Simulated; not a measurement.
WAu:

```
W Au
1.0
     0.00000    2.74798    2.74798
     2.74798    0.00000    2.74798
     2.74798    2.74798    0.00000
W Au
1 1
Direct
  0.00000 0.00000 0.00000
  0.75000 0.75000 0.75000
```

The cell was built by a generator and needn't be a form met in nature.

Program: an electronic-structure code. Alike in all runs: potentials or basis built-in PAW; cell as given.

Order these runs on this cell by their pressure, lowest first.
A. level RPBE; spin off; k mesh 8 × 8 × 8; cutoff (eV) 420; smearing fermi-dirac 0.05 eV; points for each segment of the path 14
B. level BLYP; spin off; k mesh 8 × 8 × 8; cutoff (eV) 420; smearing fermi-dirac 0.05 eV; points for each segment of the path 14
C. level PBEsol; spin SOC, no magnetisation; k mesh 6 × 6 × 6; cutoff (eV) 420; smearing fermi-dirac 0.05 eV; points for each segment of the path 14
D. level PBE; spin off; k mesh 8 × 8 × 8; cutoff (eV) 420; smearing gaussian 0.024 eV
E. level r2SCAN; spin SOC, no magnetisation; k mesh 6 × 6 × 6; cutoff (eV) 500; smearing fermi-dirac 0.05 eV; points for each segment of the path 14

C (25.5 GPa), E (28.5 GPa), D (32.7 GPa), A (35.6 GPa), B (40.7 GPa).

Caveats: the pressure on the cell as given is tens of GPa (some runs); the PAW data sets come from PBE, with cores solved anew for the run's functional, which leaves a small shift of forces and pressure (some runs); so large a pressure means that the cell lies far from this level's equilibrium, or that cutoff or potentials fall short (some runs).

Wall time of the runs with 2 atoms in the input: PBE single point, 1.5 s; BLYP band structure, 4 s; RPBE band structure, 4.1 s; PBEsol band structure with spin-orbit coupling, 24 s; r2SCAN band structure with spin-orbit coupling, 38 s. They ran on 2 threads of Arm Neoverse V2. The times give a sense of scale, and aren't a controlled comparison. The hosts were shared, so the times are rough. The program was a development build.
